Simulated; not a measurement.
# K3Sr: the cost of one run

Computed with an electronic-structure code (DFT PBEsol, scalar-relativistic, plane waves, PAW, unless a step's input says otherwise).

### Step 1. The structure to begin with

It takes space group Fm-3m (No. 225, cubic). Conventional cell: a = 10.332 Å, b = 10.332 Å, c = 10.332 Å, α = 90.00°, β = 90.00°, γ = 90.00°. Around K (site symmetry -43m) lie 4 K at 4.47 Å and 4 Sr at 4.47 Å. K (site symmetry m-3m) is surrounded by 8 K at 4.47 Å. Sr (site symmetry m-3m) has 8 K at 4.47 Å as nearest neighbours.

As a file:

```
CELL_PARAMETERS angstrom
0.00000 5.16586 5.16586
5.16586 0.00000 5.16586
5.16586 5.16586 0.00000
ATOMIC_POSITIONS crystal
K 0.25000 0.25000 0.25000
K 0.75000 0.75000 0.75000
K 0.50000 0.50000 0.50000
Sr 0.00000 0.00000 0.00000
```

The structure comes from the Materials Project (structure only).

### Step 2. A single atom displaced

The change: atom 3 (K) moved by 0.38 Å.

input.yaml

```yaml
crystal:
  lattice:
    - [0.0, 5.165856, 5.165856]
    - [5.165856, 0.0, 5.165856]
    - [5.165856, 5.165856, 0.0]
  atoms:
    - { symbol: K, position: [0.25, 0.25, 0.25] }
    - { symbol: K, position: [0.75, 0.75, 0.75] }
    - { symbol: K, position: [0.5362960175, 0.4637039825, 0.5362960175] }
    - { symbol: Sr, position: [0.0, 0.0, 0.0] }
basis:
  ecutwfc: 420
kpoints:
  mp_grid: { grid: [6, 6, 6] }
hamiltonian:
  xc: pbesol
scf:
  occupations: { method: gaussian, width: 0.1 }
output:
  forces: true
  stress: true
  eigenvalues: true
```

**Question.** How long does this run take on 1 thread of an Arm CPU, shared host, and how much memory does it need?

About 13 s, with a peak of 0.47 GiB.
